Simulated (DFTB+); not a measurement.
# C5H5NO (pyridine-n-oxide) at DFTB2

Aim: the vertical ionisation energy of C5H5NO (pyridine-n-oxide) at DFTB2, from 2 runs. 

The results are computed with DFTB+ 25.1.

11 further runs of the same task are left out: 11 set aside as unsound or not needed.

## 1. The structure to begin with

The species is C5H5NO (12 atoms), meant as a singlet with charge 0. As SMILES, `[O-][n+]1ccccc1`. The coordinates come from a GFN2-xTB relaxation.

Bond lengths: O1–N2 1.253 Å, N2–C3 1.355 Å, C3–C4 1.374 Å, C4–C5 1.387 Å, C5–C6 1.387 Å, N2–C7 1.355 Å, C6–C7 1.374 Å, C3–H8 1.079 Å, C4–H9 1.079 Å, C5–H10 1.077 Å, C6–H11 1.079 Å, C7–H12 1.079 Å. Some angles: O1–N2–C3 120.8°, O1–N2–C7 120.9°, C3–N2–C7 118.3°, N2–C3–C4 121.8°, C3–C4–C5 120.1°, C4–C5–C6 117.8°, C5–C6–C7 120.1°, N2–C7–C6 121.9°, N2–C3–H8 115.1°, C4–C3–H8 123.1°.

## 2. Energy and forces at DFTB2

geo.xyz

```xyz
12

O     -0.234500    -2.592850     0.129280
N     -0.122410    -1.346860     0.067000
C     -0.053840    -0.598690     1.194750
C      0.069850     0.768900     1.150600
C      0.128430     1.423670    -0.071010
C      0.058190     0.652190    -1.221570
C     -0.065290    -0.713370    -1.128980
H     -0.103810    -1.156630     2.117020
H      0.120520     1.319780     2.076490
H      0.225960     2.495200    -0.124040
H      0.100300     1.108280    -2.198190
H     -0.123400    -1.359610    -1.991340
```

dftb_in.hsd

```
Geometry = xyzFormat {
  <<< "geo.xyz"
}

Hamiltonian = DFTB {
  SCC = Yes
  SlaterKosterFiles = Type2FileNames {
    Prefix = "slakos/"
    Separator = ""
    Suffix = ".spl"
    LowerCaseTypeName = Yes
  }
  MaxAngularMomentum = {
    O = "p"
    N = "p"
    C = "p"
    H = "s"
  }
  Charge = 0
  SCCTolerance = 1e-08
  MaxSCCIterations = 300
  Filling = Fermi {
    Temperature [K] = 300
  }
  SpinPolarisation = Colinear {
    UnpairedElectrons = 0
  }
  SpinConstants = {
    ShellResolvedSpin = No
    O = -0.028
    N = -0.026
    C = -0.023
    H = -0.072
  }
}

Analysis = {
  PrintForces = Yes
}

Options = {
  WriteResultsTag = Yes
}

ParserOptions = {
  ParserVersion = 14
}
```

Command:

```console
$ dftb+ > run.log
```

The log of the run:

```text
|  DFTB+ development version (commit: a23bfb2)

Reading input file 'dftb_in.hsd'
Parser version: 14

--------------------------------------------------------------------------------
Reading SK-files:
./slakos/oo.spl
./slakos/on.spl
./slakos/oc.spl
./slakos/oh.spl
./slakos/nn.spl
./slakos/nc.spl
./slakos/nh.spl
./slakos/cc.spl
./slakos/ch.spl
./slakos/hh.spl
Done.

Processed input in HSD format written to 'dftb_pin.hsd'

Starting initialization...
--------------------------------------------------------------------------------
OpenMP threads:              1
Chosen random seed:          1465119185
Current stacksize:           unlimited
Mode:                        Static calculation
Self consistent charges:     Yes
SCC-tolerance:                 0.100000E-07
Max. scc iterations:                    300
Shell resolved Hubbard:      No
Spin polarisation:           Yes
Nr. of up electrons:            18.000000
Nr. of down electrons:          18.000000
Periodic boundaries:         No
Electronic solver:           Relatively robust
Mixer:                       Broyden mixer
Mixing parameter:                  0.200000
Nr. of chrg. vec. in memory:            300
Max. SCC-cycles:                        300
Electronic temperature:              0.950045E-03 H      0.258520E-01 eV
Initial charges:             Set automatically (system chrg:   0.000E+00)
Included shells:             O:  s, p
                             N:  s, p
                             C:  s, p
                             H:  s
Spin coupling constants:     O   1(s)-1(s):  -0.280000E-01
                             O   1(s)-2(p):  -0.280000E-01
                             O   2(p)-1(s):  -0.280000E-01
                             O   2(p)-2(p):  -0.280000E-01
                             N   1(s)-1(s):  -0.260000E-01
                             N   1(s)-2(p):  -0.260000E-01
                             N   2(p)-1(s):  -0.260000E-01
                             N   2(p)-2(p):  -0.260000E-01
                             C   1(s)-1(s):  -0.230000E-01
                             C   1(s)-2(p):  -0.230000E-01
                             C   2(p)-1(s):  -0.230000E-01
                             C   2(p)-2(p):  -0.230000E-01
                             H   1(s)-1(s):  -0.720000E-01
Extra options:
                             Mulliken analysis
                             Force calculation
Force type                   original

--------------------------------------------------------------------------------

***  Geometry step: 0

 iSCC Total electronic   Diff electronic      SCC error
    1   -0.16713764E+02    0.00000000E+00    0.55468789E+00
    2   -0.16437133E+02   -0.16713764E+02    0.76283123E+00
    3   -0.16760636E+02    0.27663105E+00    0.12559520E+00
    4   -0.16769461E+02   -0.32350320E+00    0.60146234E-01
    5   -0.16771316E+02   -0.88247277E-02    0.11035683E-01
    6   -0.16771357E+02   -0.18549775E-02    0.15317989E-02
    7   -0.16771358E+02   -0.41597154E-04    0.80205018E-03
    8   -0.16771358E+02   -0.12728163E-05    0.92007831E-03
    9   -0.16771359E+02    0.11210714E-06    0.17887947E-03
   10   -0.16771359E+02   -0.35881101E-06    0.92289387E-05
   11   -0.16771359E+02   -0.90152383E-08    0.51241987E-04
   12   -0.16771359E+02    0.11608705E-08    0.36270601E-05
   13   -0.16771359E+02   -0.12182539E-08    0.17105053E-06
   14   -0.16771359E+02   -0.64979133E-11    0.54797177E-07
   15   -0.16771359E+02   -0.21316282E-13    0.20485859E-06
   16   -0.16771359E+02    0.14210855E-13    0.56352443E-08

Total Energy:                      -16.1282707001 H         -438.8726 eV
Extrapolated to 0K:                -16.1282707001 H         -438.8726 eV
Total Mermin free energy:          -16.1282707001 H         -438.8726 eV
Force related energy:              -16.1282707001 H         -438.8726 eV

--------------------------------------------------------------------------------
--------------------------------------------------------------------------------
SCC                                    +       0.01 ( 87.2%)       0.03 ( 93.3%)
--------------------------------------------------------------------------------
Missing                                +       0.00 ( 12.8%)       0.00 (  6.7%)
Total                                  =       0.02 (100.0%)       0.03 (100.0%)
--------------------------------------------------------------------------------
```

detailed.out:

```text
Fermi distribution function

Calculation with static geometry

********************************************************************************
 iSCC Total electronic   Diff electronic      SCC error
   16   -0.16771359E+02    0.14210855E-13    0.56352443E-08
********************************************************************************

 Total charge:    -0.00000000

 Atomic gross charges (e)
 Atom           Charge
    1      -0.48297977
    2       0.50057363
    3      -0.13215990
    4      -0.05062562
    5      -0.11373807
    6      -0.05059807
    7      -0.13227809
    8       0.10734290
    9       0.08214131
   10       0.08289247
   11       0.08217412
   12       0.10725510

Nr. of electrons (up):     18.00000000
Atom populations (up)
 Atom       Population
    1       3.24148989
    2       2.24971319
    3       2.06607995
    4       2.02531281
    5       2.05686904
    6       2.02529903
    7       2.06613904
    8       0.44632855
    9       0.45892935
   10       0.45855377
   11       0.45891294
   12       0.44637245

l-shell populations (up)
 Atom Sh.   l       Population
    1   1   0       0.89197999
    1   2   1       2.34950989
    2   1   0       0.63412302
    2   2   1       1.61559017
    3   1   0       0.59499341
    3   2   1       1.47108654
    4   1   0       0.60103035
    4   2   1       1.42428246
    5   1   0       0.60050392
    5   2   1       1.45636512
    6   1   0       0.60105833
    6   2   1       1.42424070
    7   1   0       0.59496258
    7   2   1       1.47117647
    8   1   0       0.44632855
    9   1   0       0.45892935
   10   1   0       0.45855377
   11   1   0       0.45891294
   12   1   0       0.44637245

Orbital populations (up)
 Atom Sh.   l   m       Population  Label
    1   1   0   0       0.89197999  s
    1   2   1  -1       0.59963434  p_y
    1   2   1   0       0.98023086  p_z
    1   2   1   1       0.76964469  p_x
    2   1   0   0       0.63412302  s
    2   2   1  -1       0.48772059  p_y
    2   2   1   0       0.52701249  p_z
    2   2   1   1       0.60085708  p_x
    3   1   0   0       0.59499341  s
    3   2   1  -1       0.45918938  p_y
    3   2   1   0       0.45478945  p_z
    3   2   1   1       0.55710771  p_x
    4   1   0   0       0.60103035  s
    4   2   1  -1       0.46123782  p_y
    4   2   1   0       0.47220840  p_z
    4   2   1   1       0.49083624  p_x
    5   1   0   0       0.60050392  s
    5   2   1  -1       0.46932354  p_y
    5   2   1   0       0.45843017  p_z
    5   2   1   1       0.52861141  p_x
    6   1   0   0       0.60105833  s
    6   2   1  -1       0.46035901  p_y
    6   2   1   0       0.47304787  p_z
    6   2   1   1       0.49083383  p_x
    7   1   0   0       0.59496258  s
    7   2   1  -1       0.46403862  p_y
    7   2   1   0       0.44990425  p_z
    7   2   1   1       0.55723359  p_x
    8   1   0   0       0.44632855  s
    9   1   0   0       0.45892935  s
   10   1   0   0       0.45855377  s
   11   1   0   0       0.45891294  s
   12   1   0   0       0.44637245  s

Nr. of electrons (down):     18.00000000
Atom populations (down)
 Atom       Population
    1       3.24148989
    2       2.24971319
    3       2.06607995
    4       2.02531281
    5       2.05686904
    6       2.02529903
    7       2.06613904
    8       0.44632855
    9       0.45892935
   10       0.45855377
   11       0.45891294
   12       0.44637245

l-shell populations (down)
 Atom Sh.   l       Population
    1   1   0       0.89197999
    1   2   1       2.34950989
    2   1   0       0.63412302
    2   2   1       1.61559017
    3   1   0       0.59499341
    3   2   1       1.47108654
    4   1   0       0.60103035
    4   2   1       1.42428246
    5   1   0       0.60050392
    5   2   1       1.45636512
    6   1   0       0.60105833
    6   2   1       1.42424070
    7   1   0       0.59496258
    7   2   1       1.47117647
    8   1   0       0.44632855
    9   1   0       0.45892935
   10   1   0       0.45855377
   11   1   0       0.45891294
   12   1   0       0.44637245

Orbital populations (down)
 Atom Sh.   l   m       Population  Label
    1   1   0   0       0.89197999  s
    1   2   1  -1       0.59963434  p_y
    1   2   1   0       0.98023086  p_z
    1   2   1   1       0.76964469  p_x
    2   1   0   0       0.63412302  s
    2   2   1  -1       0.48772059  p_y
    2   2   1   0       0.52701249  p_z
    2   2   1   1       0.60085708  p_x
    3   1   0   0       0.59499341  s
    3   2   1  -1       0.45918938  p_y
    3   2   1   0       0.45478945  p_z
    3   2   1   1       0.55710771  p_x
    4   1   0   0       0.60103035  s
    4   2   1  -1       0.46123782  p_y
    4   2   1   0       0.47220840  p_z
    4   2   1   1       0.49083624  p_x
    5   1   0   0       0.60050392  s
    5   2   1  -1       0.46932354  p_y
    5   2   1   0       0.45843017  p_z
    5   2   1   1       0.52861141  p_x
    6   1   0   0       0.60105833  s
    6   2   1  -1       0.46035901  p_y
    6   2   1   0       0.47304787  p_z
    6   2   1   1       0.49083383  p_x
    7   1   0   0       0.59496258  s
    7   2   1  -1       0.46403862  p_y
    7   2   1   0       0.44990425  p_z
    7   2   1   1       0.55723359  p_x
    8   1   0   0       0.44632855  s
    9   1   0   0       0.45892935  s
   10   1   0   0       0.45855377  s
   11   1   0   0       0.45891294  s
   12   1   0   0       0.44637245  s

Spin  up
Fermi level:                        -0.1390528401 H           -3.7838 eV
Band energy:                        -8.2591420665 H         -224.7427 eV
TS:                                  0.0000000000 H            0.0000 eV
Band free energy (E-TS):            -8.2591420665 H         -224.7427 eV
Extrapolated E(0K):                 -8.2591420665 H         -224.7427 eV
Input / Output electrons (up):     18.0000000000     18.0000000000

Spin  down
Fermi level:                        -0.1390528401 H           -3.7838 eV
Band energy:                        -8.2591420665 H         -224.7427 eV
TS:                                  0.0000000000 H            0.0000 eV
Band free energy (E-TS):            -8.2591420665 H         -224.7427 eV
Extrapolated E(0K):                 -8.2591420665 H         -224.7427 eV
Input / Output electrons (down):     18.0000000000     18.0000000000

Energy H0:                         -16.8072549095 H         -457.3487 eV
Energy SCC:                          0.0358961888 H            0.9768 eV
Energy SPIN:                         0.0000000000 H            0.0000 eV
Total Electronic energy:           -16.7713587208 H         -456.3719 eV
Repulsive energy:                    0.6430880207 H           17.4993 eV
Total energy:                      -16.1282707001 H         -438.8726 eV
Extrapolated to 0:                 -16.1282707001 H         -438.8726 eV
Total Mermin free energy:          -16.1282707001 H         -438.8726 eV
Force related energy:              -16.1282707001 H         -438.8726 eV

Non-constrained calculation

SCC converged

Total Forces
    1     -0.000921911715     -0.009713548568      0.000440296418
    2     -0.000517575294     -0.006881847043      0.000773719812
    3     -0.000439366997     -0.004316485460      0.016845546352
    4      0.000503605040      0.005622919571      0.000752956607
    5      0.000282587461      0.003016433604     -0.000105985763
    6      0.000517609715      0.005112137220     -0.001336255331
    7     -0.000546117109     -0.005688231716     -0.016879149870
    8     -0.000455557883     -0.005178572436      0.011768295870
    9      0.000586717962      0.006440869563      0.010567146642
   10      0.001116554303      0.012455049943     -0.000627564978
   11      0.000451602414      0.005382271636     -0.011036932253
   12     -0.000578147897     -0.006250996314     -0.011162073505

Maximal derivative component:        0.168791E-01 au

Dipole moment:    0.11176058    1.23599232   -0.06143341 au
Dipole moment:    0.28406707    3.14157937   -0.15614816 Debye
```

Wall time 0.1 s (1 thread of Intel Xeon Platinum 8488C (Sapphire Rapids), shared host).

(Part 1 of 2 ends here.)
